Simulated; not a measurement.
# Cs4Nb3Re: a trial structure relaxed, part 2 of 3

Aim: relax Cs4Nb3Re from this start, VCu3S4 type (P-43m, No. 215), and see where it ends.

DFT PBE, scalar-relativistic, plane waves, PAW. Earlier steps stand in the parts before.

**3. A loose first relaxation**

input.yaml

```yaml
crystal:
  lattice:
    - [6.5435235824, 0.0, 0.0]
    - [0.0, 6.5435235824, 0.0]
    - [0.0, 0.0, 6.5435235824]
  atoms:
    - { symbol: Cs, position: [0.235, 0.235, 0.235] }
    - { symbol: Cs, position: [0.235, 0.765, 0.765] }
    - { symbol: Cs, position: [0.765, 0.765, 0.235] }
    - { symbol: Cs, position: [0.765, 0.235, 0.765] }
    - { symbol: Nb, position: [0.5, 0.0, 0.0] }
    - { symbol: Nb, position: [0.0, 0.5, 0.0] }
    - { symbol: Nb, position: [0.0, 0.0, 0.5] }
    - { symbol: Re, position: [0.0, 0.0, 0.0] }
basis:
  ecutwfc: 420
kpoints:
  mp_grid: { grid: [4, 4, 4] }
hamiltonian:
  xc: pbe
scf:
  occupations: { method: gaussian, width: 0.1 }
  lower_state_search: "off"
output:
  forces: true
  stress: true
  eigenvalues: true
relax:
  adjacent_minimum: "off"
  f_tol: 0.04
  max_steps: 70
  cell: { stress_tol: 0.4 }
```

Run with:

```
$ dft run input.yaml --threads 1 --pin off --max-ram 2560MiB --backend cpu --events-out ev --progress --plain --runs-dir out
```

The log of the run:

```text
Warning: RAYON_NUM_THREADS=1 ignored (pool sized by the plan → 1); use --threads N
Engine: dft, aarch64-unknown-linux-gnu
Pseudopotentials: kind: paw
Pseudopotential: Cs, paw, valence charge 9, recommended cutoff 420 eV (normal), Cs.paw
Pseudopotential: Nb, paw, valence charge 13, recommended cutoff 420 eV (normal), Nb.paw
Pseudopotential: Re, paw, valence charge 15, recommended cutoff 420 eV (normal), Re.paw
Functional definition: PBE
  parameter kappa = 0.804
  parameter beta = 0.06672455060314922
  exchange = pbe_x(kappa = kappa, mu = beta*pi^2/3)
  correlation = pbe_c(beta = beta)
Crystal: 8 atoms, lattice volume = 280.179 Å³
Basis set: ecut = 420 eV, 5449 PW (Γ), exchange–correlation on 90×90×90 points (8 copies of the dense FFT grid, shifted against one another)
Bands: 54, of which v1, the nominal top of the filled ones, is band 45 counted from 1 (44 counted from 0)
Symmetry: 24 space group operations
Space group: P-43m (ITA 215), of the structure as read, at distance tolerance 6.5e-5 Å
k-points: 10 of 64 (time reversal used)
Non-local potential: Cs, projectors of the file, l = 0: 3, l = 1: 2, l = 2: 2, l = 3: 2
Non-local potential: Nb, projectors of the file, l = 0: 3, l = 1: 2, l = 2: 2, l = 3: 1
Non-local potential: Re, projectors of the file, l = 0: 3, l = 1: 2, l = 2: 2, l = 3: 1
PAW form: soft (Blöchl's): semilocal exchange-correlation on the pseudo side does not see the compensation charge
PAW one-centre angular grid: Cs, 194 points (default); XC on 64 Gauss nodes
PAW one-centre angular grid: Nb, 590 points (default); XC on 64 Gauss nodes
PAW one-centre angular grid: Re, 590 points (default); XC on 64 Gauss nodes
Initial density: superposition of atomic densities (neutral atoms: chi_scale 0, normalization atom), corrected by the library's trained network
Initial wavefunctions: pseudopotential atomic-orbital guess
Functional: x = pbe(κ = 0.804, μ = 0.2195149727645171), c = pbe(β = 0.06672455060314922)
SCF iter   1: F=—  HF=-47183.654883 eV  |F-HF|=—  |Δ(HF+E_count)|=         —  Δρ=1.36e-2  dr2=8.89e-1  ethr=1.77e-3  ⟨swp⟩=8.1  Hψ=2308  notcnv=0
preconditioner: auto → LDOS  [metal: Δε(μ)=0.060 eV  Ē_g=6.347 eV  σ=0.100 eV  W_gap=0.32  n_scr=56 (ndim 8)  ℏωp=15.7 eV  f_vac=0.102  D(μ)=17.66/eV (n_scr^D=178)  β→1.0]
SCF iter   2: F=—  HF=-47183.550320 eV  |F-HF|=—  |Δ(HF+E_count)|=   1.05e-1  Δρ=5.23e-3  dr2=1.56e-1  ethr=9.88e-4  ⟨swp⟩=2.0  Hψ=829  notcnv=0  defer=14
SCF iter   3: F=—  HF=-47183.555264 eV  |F-HF|=—  |Δ(HF+E_count)|=   4.94e-3  Δρ=2.99e-3  dr2=4.37e-2  ethr=1.73e-4  ⟨swp⟩=2.1  Hψ=821  notcnv=0  defer=14
SCF iter   4: F=—  HF=-47183.549324 eV  |F-HF|=—  |Δ(HF+E_count)|=   5.94e-3  Δρ=8.81e-4  dr2=5.01e-3  ethr=4.86e-5  ⟨swp⟩=2.6  Hψ=931  notcnv=0  defer=14
SCF iter   5: F=—  HF=-47183.549085 eV  |F-HF|=—  |Δ(HF+E_count)|=   2.39e-4  Δρ=3.68e-4  dr2=9.52e-4  ethr=5.57e-6  ⟨swp⟩=2.4  Hψ=846  notcnv=0  defer=14
SCF iter   6: F=—  HF=-47183.549068 eV  |F-HF|=—  |Δ(HF+E_count)|=   1.68e-5  Δρ=1.89e-4  dr2=1.43e-4  ethr=1.06e-6  ⟨swp⟩=2.0  Hψ=646  notcnv=0  defer=14
SCF iter   7: F=—  HF=-47183.549051 eV  |F-HF|=—  |Δ(HF+E_count)|=   1.73e-5  Δρ=3.59e-5  dr2=8.32e-6  ethr=1.58e-7  ⟨swp⟩=2.8  Hψ=1011  notcnv=0  defer=14
SCF iter   8: F=—  HF=-47183.548991 eV  |F-HF|=—  |Δ(HF+E_count)|=   6.00e-5  Δρ=8.50e-6  dr2=2.39e-7  ethr=9.24e-9  ⟨swp⟩=2.5  Hψ=793  notcnv=0  defer=14
SCF iter   9: F=-47183.548991 eV  HF=-47183.548991 eV  |F-HF|=6.42e-9  |Δ(HF+E_count)|=   2.46e-7  Δρ=2.13e-6  dr2=2.38e-8  ethr=1.11e-10  ⟨swp⟩=11.9  Hψ=2340  notcnv=0
SCF 1 converged in 9 iterations: F = -47183.548991 eV  dr2 = 2.38e-8
relax step   1: F+E_penalty+E_count = -47183.54899140 eV  Δ(F+E_penalty+E_count) = +0.000e0 eV  max|allowed force component| = 1.412e0 eV/Å  Δτ_max = 0.0000 Å  P = +1.455 GPa  Ω = 280.179 Å³  (9 SCF iters, dr2 threshold 1.00e-7 eV, accepted)
Crystal: 8 atoms, lattice volume = 279.476 Å³
Initial density: handed on by an earlier stage of this run
Initial wavefunctions: those handed on with the density
SCF iter   1: F=—  HF=-47185.649763 eV  |F-HF|=—  |Δ(HF+E_count)|=         —  Δρ=2.71e-2  dr2=7.68e0  ethr=3.10e-3  ⟨swp⟩=6.4  Hψ=1679  notcnv=0
preconditioner: auto → LDOS  [metal: Δε(μ)=0.022 eV  Ē_g=6.091 eV  σ=0.100 eV  W_gap=0.12  n_scr=56 (ndim 8)  ℏωp=15.7 eV  f_vac=0.034  D(μ)=26.10/eV (n_scr^D=340)  β→1.0]
SCF iter   2: F=—  HF=-47185.158671 eV  |F-HF|=—  |Δ(HF+E_count)|=   4.91e-1  Δρ=1.38e-2  dr2=1.91e0  ethr=3.10e-3  ⟨swp⟩=2.0  Hψ=675  notcnv=0  defer=6
SCF iter   3: F=—  HF=-47185.070302 eV  |F-HF|=—  |Δ(HF+E_count)|=   8.84e-2  Δρ=6.07e-3  dr2=2.13e-1  ethr=2.12e-3  ⟨swp⟩=1.8  Hψ=566  notcnv=0  defer=6
SCF iter   4: F=—  HF=-47185.055568 eV  |F-HF|=—  |Δ(HF+E_count)|=   1.47e-2  Δρ=2.47e-3  dr2=1.82e-2  ethr=2.37e-4  ⟨swp⟩=2.0  Hψ=718  notcnv=0  defer=6
SCF iter   5: F=—  HF=-47185.052664 eV  |F-HF|=—  |Δ(HF+E_count)|=   2.90e-3  Δρ=6.85e-4  dr2=2.47e-3  ethr=2.02e-5  ⟨swp⟩=2.9  Hψ=1056  notcnv=0  defer=6
SCF iter   6: F=—  HF=-47185.052421 eV  |F-HF|=—  |Δ(HF+E_count)|=   2.43e-4  Δρ=2.42e-4  dr2=2.82e-4  ethr=2.74e-6  ⟨swp⟩=2.2  Hψ=821  notcnv=0  defer=6
SCF iter   7: F=—  HF=-47185.052326 eV  |F-HF|=—  |Δ(HF+E_count)|=   9.50e-5  Δρ=8.24e-5  dr2=4.40e-5  ethr=3.13e-7  ⟨swp⟩=2.1  Hψ=825  notcnv=0  defer=6
SCF iter   8: F=—  HF=-47185.052328 eV  |F-HF|=—  |Δ(HF+E_count)|=   1.89e-6  Δρ=1.89e-5  dr2=1.95e-6  ethr=4.88e-8  ⟨swp⟩=2.4  Hψ=793  notcnv=0  defer=6
SCF iter   9: F=-47185.052328 eV  HF=-47185.052329 eV  |F-HF|=1.69e-7  |Δ(HF+E_count)|=   8.25e-7  Δρ=5.64e-6  dr2=2.60e-7  ethr=8.89e-10  ⟨swp⟩=9.7  Hψ=2211  notcnv=0
SCF 2 converged in 9 iterations: F = -47185.052328 eV  dr2 = 2.60e-7
relax step   2: F+E_penalty+E_count = -47185.05232839 eV  Δ(F+E_penalty+E_count) = -1.503e0 eV  max|allowed force component| = 9.592e-1 eV/Å  Δτ_max = 0.1949 Å  P = -1.138 GPa  Ω = 279.476 Å³  energy of the carried Pulay correction = +4.846e-5 eV  (9 SCF iters, dr2 threshold 8.00e-7 eV, accepted)
Crystal: 8 atoms, lattice volume = 267.407 Å³
Basis set: ecut = 420 eV, 5185 PW (Γ), exchange–correlation on 90×90×90 points (8 copies of the dense FFT grid, shifted against one another)
SCF iter   1: F=—  HF=-47186.833554 eV  |F-HF|=—  |Δ(HF+E_count)|=         —  Δρ=2.30e-2  dr2=5.11e0  ethr=3.10e-3  ⟨swp⟩=6.6  Hψ=1809  notcnv=0
preconditioner: auto → Kerker (q_TF=auto, 2.275 Å⁻¹)  [metal: Δε(μ)=0.027 eV  Ē_g=6.053 eV  σ=0.100 eV  W_gap=0.15  n_scr=56 (ndim 8)  ℏωp=16.1 eV  f_vac=0.000  D(μ)=20.59/eV (n_scr^D=250)]
SCF iter   2: F=—  HF=-47186.514808 eV  |F-HF|=—  |Δ(HF+E_count)|=   3.19e-1  Δρ=9.50e-3  dr2=1.02e0  ethr=3.10e-3  ⟨swp⟩=1.4  Hψ=639  notcnv=0
SCF iter   3: F=—  HF=-47186.445529 eV  |F-HF|=—  |Δ(HF+E_count)|=   6.93e-2  Δρ=2.54e-3  dr2=3.40e-2  ethr=1.14e-3  ⟨swp⟩=2.0  Hψ=731  notcnv=0  defer=7
SCF iter   4: F=—  HF=-47186.440940 eV  |F-HF|=—  |Δ(HF+E_count)|=   4.59e-3  Δρ=1.47e-3  dr2=2.44e-2  ethr=3.78e-5  ⟨swp⟩=2.0  Hψ=950  notcnv=0  defer=8
SCF iter   5: F=—  HF=-47186.438302 eV  |F-HF|=—  |Δ(HF+E_count)|=   2.64e-3  Δρ=3.86e-4  dr2=1.01e-3  ethr=2.71e-5  ⟨swp⟩=2.0  Hψ=670  notcnv=0  defer=8
SCF iter   6: F=—  HF=-47186.438329 eV  |F-HF|=—  |Δ(HF+E_count)|=   2.70e-5  Δρ=1.52e-4  dr2=1.54e-4  ethr=1.12e-6  ⟨swp⟩=2.0  Hψ=776  notcnv=0  defer=8
SCF iter   7: F=—  HF=-47186.438309 eV  |F-HF|=—  |Δ(HF+E_count)|=   2.02e-5  Δρ=3.34e-5  dr2=6.90e-6  ethr=1.71e-7  ⟨swp⟩=2.0  Hψ=794  notcnv=0  defer=8
SCF iter   8: F=—  HF=-47186.438311 eV  |F-HF|=—  |Δ(HF+E_count)|=   2.02e-6  Δρ=1.38e-5  dr2=1.14e-6  ethr=8.89e-10  ⟨swp⟩=10.1  Hψ=2386  notcnv=0
SCF iter   9: F=-47186.438311 eV  HF=-47186.438311 eV  |F-HF|=1.11e-7  |Δ(HF+E_count)|=   1.44e-7  Δρ=5.37e-6  dr2=1.97e-7  ethr=8.89e-10  ⟨swp⟩=4.2  Hψ=1790  notcnv=0
SCF 3 converged in 9 iterations: F = -47186.438311 eV  dr2 = 1.97e-7
relax step   3: F+E_penalty+E_count = -47186.43831098 eV  Δ(F+E_penalty+E_count) = -1.386e0 eV  max|allowed force component| = 9.014e-1 eV/Å  Δτ_max = 0.1903 Å  P = -2.008 GPa  Ω = 267.407 Å³  energy of the carried Pulay correction = +8.998e-4 eV  (9 SCF iters, dr2 threshold 8.00e-7 eV, accepted)
[... 13 lines left out ...]
relax step   4: F+E_penalty+E_count = -47187.61749103 eV  Δ(F+E_penalty+E_count) = -1.179e0 eV  max|allowed force component| = 5.460e-1 eV/Å  Δτ_max = 0.1989 Å  P = -2.592 GPa  Ω = 254.827 Å³  energy of the carried Pulay correction = +1.828e-3 eV  (8 SCF iters, dr2 threshold 8.00e-7 eV, accepted)
[... 13 lines left out ...]
relax step   5: F+E_penalty+E_count = -47188.24965101 eV  Δ(F+E_penalty+E_count) = -6.322e-1 eV  max|allowed force component| = 5.537e-2 eV/Å  Δτ_max = 0.1958 Å  P = -1.125 GPa  Ω = 234.894 Å³  energy of the carried Pulay correction = +3.393e-3 eV  (8 SCF iters, dr2 threshold 8.00e-7 eV, accepted)
[... 11 lines left out ...]
relax step   6: F+E_penalty+E_count = -47188.27212504 eV  Δ(F+E_penalty+E_count) = -2.247e-2 eV  max|allowed force component| = 8.549e-2 eV/Å  Δτ_max = 0.0043 Å  P = -0.486 GPa  Ω = 230.155 Å³  energy of the carried Pulay correction = +3.782e-3 eV  (6 SCF iters, dr2 threshold 8.00e-7 eV, accepted)
[... 11 lines left out ...]
relax step   7: F+E_penalty+E_count = -47188.28276705 eV  Δ(F+E_penalty+E_count) = -1.064e-2 eV  max|allowed force component| = 2.405e-3 eV/Å  Δτ_max = 0.0189 Å  P = +0.040 GPa  Ω = 226.484 Å³  energy of the carried Pulay correction = +4.090e-3 eV  (6 SCF iters, dr2 threshold 5.91e-7 eV, accepted)
Initial wavefunctions: pseudopotential atomic-orbital guess (no wavefunctions were taken with the density)
iter 1 solved again at ethr=1.69e-6 eV; its pass at ethr=3.10e-3 eV (dr2=1.52e-3 eV) is discarded
SCF iter   1: F=—  HF=-47188.279232 eV  |F-HF|=—  |Δ(HF+E_count)|=         —  Δρ=2.34e-4  dr2=1.57e-5  ethr=1.69e-6  ⟨swp⟩=3.1  Hψ=3543  notcnv=0
preconditioner: auto → Kerker (q_TF=auto, 2.339 Å⁻¹)  [metal: Δε(μ)=0.019 eV  Ē_g=6.238 eV  σ=0.100 eV  W_gap=0.11  n_scr=56 (ndim 8)  ℏωp=17.4 eV  f_vac=0.000  D(μ)=12.61/eV (n_scr^D=122)]
SCF iter   2: F=—  HF=-47188.279239 eV  |F-HF|=—  |Δ(HF+E_count)|=   7.22e-6  Δρ=1.20e-4  dr2=3.97e-6  ethr=1.75e-8  ⟨swp⟩=2.0  Hψ=882  notcnv=0
SCF iter   3: F=—  HF=-47188.279133 eV  |F-HF|=—  |Δ(HF+E_count)|=   1.07e-4  Δρ=6.42e-6  dr2=6.19e-8  ethr=4.42e-9  ⟨swp⟩=2.0  Hψ=967  notcnv=0
SCF iter   4: F=—  HF=-47188.279133 eV  |F-HF|=—  |Δ(HF+E_count)|=   1.95e-8  Δρ=1.29e-6  dr2=6.31e-9  ethr=6.88e-11  ⟨swp⟩=2.0  Hψ=686  notcnv=0
iter 5 did not close the SCF: its close was put off for the readings that it lacked (scf_convergence_deferred on its scf_iter line)
SCF iter   5: F=-47188.279133 eV  HF=-47188.279133 eV  |F-HF|=1.46e-10  |Δ(HF+E_count)|=  3.35e-10  Δρ=4.44e-7  dr2=9.91e-10  ethr=7.01e-12  ⟨swp⟩=2.0  Hψ=710  notcnv=0
SCF iter   6: F=-47188.279133 eV  HF=-47188.279133 eV  |F-HF|=2.91e-11  |Δ(HF+E_count)|=  1.02e-10  Δρ=1.56e-7  dr2=1.10e-10  ethr=1.10e-12  ⟨swp⟩=3.0  Hψ=1776  notcnv=0
SCF 8 converged in 6 iterations: F = -47188.279133 eV  dr2 = 1.10e-10
relax step   8: F+E_penalty+E_count = -47188.27913262 eV  Δ(F+E_penalty+E_count) = +3.634e-3 eV  max|allowed force component| = 2.526e-3 eV/Å  Δτ_max = 0.0000 Å  P = +0.035 GPa  Ω = 226.484 Å³  stress off target by 3.51e-2 GPa  SCF on the basis re-selected at this cell (its energy is not comparable with the rows above)  (6 SCF iters)
basis re-selected at this cell: Δ(F+E_penalty+E_count) = +3.634e-3 eV, ΔP = -0.005 GPa vs the last step (what re-selecting the basis moved, of the pressure what is left beyond the Pulay correction that the steps carried, after the strain that the cell walked since its last selection, with what the two solves' SCF thresholds leave and, on support functions, any second-order correction that the steps lacked; it is no measure of the basis error at this ecutwfc). This SCF's stress stands 3.51e-2 GPa from its target on what of the cell is left free (relax.cell.stress_tol is 4.00e-1 GPa) and its largest allowed force component is 2.53e-3 eV/Å (relax.f_tol is 4.00e-2 eV/Å): within both
SCF converged after 6 iterations
Free energy (F): -47188.279133 eV
Harris-Foulkes:  -47188.279133 eV  (|F-HF|=2.91e-11)
Internal energy: -47188.216072 eV  (E = F + TS)
E sigma→0 (E₀):  -47188.247602 eV
Entropy (-TS):   -0.063060 eV (-7.883 meV/atom)
Fermi energy:    11.991841 eV
--- Per-component energies (eV) ---
  E_band       = -678.668149
  E_kinetic    = 2301.578898
  E_local      = -5730.419383  (includes V_loc(G=0)·N_el)
  E_nonlocal   = 548.011767
  E_hartree    = 2099.555696
  E_xc         = -1623.050495
  E_vxc        = -1444.606304  (∫ρ·V_xc dr)
  E_paw        = -38150.831890  (= ΣΔE_a)
  E_vpaw       = -552.344551  (= ΣTr[D̂ρ^β])
  E_aug_tail   = -0.000060  (compensation charges beyond the density's cutoff)
  E_ewald      = -6633.060605
  E_smearing   = -0.063060  (= −TS)
  E_closure    = -0.000000  (closes the sum)
  Σ components = -47188.279133   (vs F -47188.279133, Δ=0.00e0)
--- Forces (eV/Å), atoms counted from 1 ---
  atom   1  Cs     0.00252578     0.00252578     0.00252578
  atom   2  Cs     0.00252578    -0.00252578    -0.00252578
  atom   3  Cs    -0.00252578    -0.00252578     0.00252578
  atom   4  Cs    -0.00252578     0.00252578    -0.00252578
  atom   5  Nb     0.00000000     0.00000000    -0.00000000
  atom   6  Nb     0.00000000     0.00000000    -0.00000000
  atom   7  Nb     0.00000000     0.00000000    -0.00000000
  atom   8  Re    -0.00000000     0.00000000     0.00000000
  max |Σ_I F_I| component: 6.53e-17 eV/Å
--- Stress (GPa, compression-positive) ---
        0.035134      -0.000000      -0.000000
       -0.000000       0.035134       0.000000
       -0.000000       0.000000       0.035134
  P = ⅓ Tr σ = 0.0351 GPa (0.351 kbar)
--- Band table (eV; the first three rows and the last of 10) ---
  k-point 0: bands = ["-67.3567", "-43.1192", "-43.1177", "-43.1177", "-29.2314", "-29.2314", "-29.2314", "-19.3188", "-19.3188", "-19.3188", "-19.3010", "-19.3010", "-19.3010", "-19.1999", "-19.1999", "-19.1999", "-11.3181", "-10.7372", "-10.7372", "-10.7372", "0.3534", "1.1768", "1.1768", "1.5314", "1.5314", "1.5314", "2.5090", "2.5090", "2.5090", "2.6894", "2.6894", "2.6894", "8.0091", "9.6391", "9.6391", "9.8416", "9.8416", "9.8416", "10.1196", "10.9935", "10.9935", "11.9141", "11.9141", "11.9141", "12.3092", "12.5498", "12.5498", "12.5498", "12.6490", "12.6490", "12.6490", "13.0175", "13.0175", "14.3248"]
  k-point 1: bands = ["-67.3567", "-43.1190", "-43.1179", "-43.1177", "-29.2314", "-29.2314", "-29.2306", "-19.3183", "-19.3183", "-19.3180", "-19.3011", "-19.3011", "-19.3011", "-19.2045", "-19.2003", "-19.2003", "-11.2792", "-10.7800", "-10.7376", "-10.7376", "0.4062", "1.1981", "1.3006", "1.5245", "1.5245", "1.5676", "2.3409", "2.4951", "2.4951", "2.5031", "2.7133", "2.7133", "8.3751", "9.6628", "9.7271", "9.8959", "9.9022", "9.9022", "10.6298", "10.7180", "11.1130", "11.8097", "11.8097", "12.1172", "12.1484", "12.4391", "12.4391", "12.4452", "12.4798", "12.9288", "13.0596", "13.0596", "13.3177", "13.8314"]
  k-point 2: bands = ["-67.3567", "-43.1187", "-43.1183", "-43.1177", "-29.2314", "-29.2314", "-29.2297", "-19.3179", "-19.3179", "-19.3171", "-19.3012", "-19.3011", "-19.3011", "-19.2091", "-19.2008", "-19.2008", "-11.2323", "-10.8308", "-10.7380", "-10.7380", "0.4629", "1.2195", "1.4815", "1.5178", "1.5178", "1.6251", "2.1166", "2.2982", "2.4835", "2.4835", "2.7347", "2.7347", "8.8052", "9.6868", "9.7585", "9.9707", "9.9707", "10.0466", "11.0081", "11.0771", "11.2681", "11.6617", "11.6617", "11.9062", "11.9084", "11.9235", "12.4234", "12.6126", "12.6126", "12.6406", "13.1500", "13.1500", "13.3687", "13.5911"]
  k-point 9: bands = ["-67.3567", "-43.1183", "-43.1183", "-43.1183", "-29.2297", "-29.2297", "-29.2297", "-19.3253", "-19.3253", "-19.3253", "-19.2929", "-19.2929", "-19.2929", "-19.2320", "-19.1975", "-19.1975", "-11.2023", "-10.7775", "-10.7775", "-10.7775", "0.4282", "0.9995", "0.9995", "0.9995", "1.8904", "1.8904", "2.6091", "2.6091", "2.6091", "2.6478", "2.6478", "2.6478", "9.1912", "10.7365", "10.7365", "10.7365", "11.1043", "11.1043", "11.1328", "11.1328", "11.1328", "11.4565", "11.4565", "11.4565", "11.8449", "11.8449", "11.8449", "12.1357", "12.1693", "12.1693", "12.2573", "12.2573", "12.2573", "12.5215"]
--- Relaxed structure (7 steps of the walk, 7 accepted, 1 SCFs on fresh bases) ---
  F+E_penalty+E_count = -47188.27913262 eV   max|allowed force component| = 2.526e-3 eV/Å   (the final SCF, on the basis selected at the relaxed cell)
  cell:  # Å, volume = 226.4838 Å³
    - [6.095542740027873, -2.5679065925163142e-33, -1.2518517838816527e-33]
    - [-1.027162637006526e-33, 6.095542740027873, -2.407144433479008e-35]
    - [-1.829630676246942e-33, 4.8950996511935405e-34, 6.095542740027873]
  atoms:
    - { symbol: Cs, position: [0.3025284778853796, 0.3025284778853796, 0.30252847788537957] }
    - { symbol: Cs, position: [0.30252847788537957, 0.6974715221146203, 0.6974715221146203] }
    - { symbol: Cs, position: [0.6974715221146203, 0.6974715221146203, 0.30252847788537957] }
    - { symbol: Cs, position: [0.6974715221146203, 0.30252847788537957, 0.6974715221146203] }
    - { symbol: Nb, position: [0.5, -8.284543937471734e-19, -1.0769907118713247e-18] }
    - { symbol: Nb, position: [-1.0272834482464946e-18, 0.5, -1.0769907118713253e-18] }
    - { symbol: Nb, position: [-1.027283448246494e-18, -8.284543937471732e-19, 0.5] }
    - { symbol: Re, position: [-1.027283448246495e-18, -8.28454393747173e-19, -1.076990711871325e-18] }
```

Run time: 1.9 min. Hardware: 1 thread of Arm Neoverse V2, shared host; peak memory 0.52 GiB.

Relaxation path:

| step | energy from step 1 (eV/cell) | largest force component (eV/Å) | pressure (GPa) | volume (Å³) |
| --- | --- | --- | --- | --- |
| 1 | 0.0000 | 1.4123 | 1.46 | 280.18 |
| 2 | -1.5033 | 0.9592 | -1.14 | 279.48 |
| 3 | -2.8893 | 0.9014 | -2.01 | 267.41 |
| 4 | -4.0685 | 0.5460 | -2.59 | 254.83 |
| 5 | -4.7007 | 0.0554 | -1.12 | 234.89 |
| 6 | -4.7231 | 0.0855 | -0.49 | 230.16 |
| 7 | -4.7338 | 0.0024 | 0.04 | 226.48 |
| 8 | -4.7301 | 0.0025 | 0.04 | 226.48 |

Step 1 is the start. Step 8 repeats the geometry before it on a plane-wave basis chosen anew for that cell, so its energy need not be comparable with the rows above.

|  | before | after | change |
| --- | --- | --- | --- |
| a (Å) | 6.544 | 6.096 | -6.8 % |
| b (Å) | 6.544 | 6.096 | -6.8 % |
| c (Å) | 6.544 | 6.096 | -6.8 % |
| volume (Å³/atom) | 35.02 | 28.31 | -19.2 % |
| shortest distance (Å) | 2.663 | 2.872 | +7.8 % |
| space group (0.01 Å) | P-43m | P-43m | same |

The run keeps the 24 symmetry operations of the start, so it could not have lowered the symmetry.

(Part 2 of 3 ends here.)
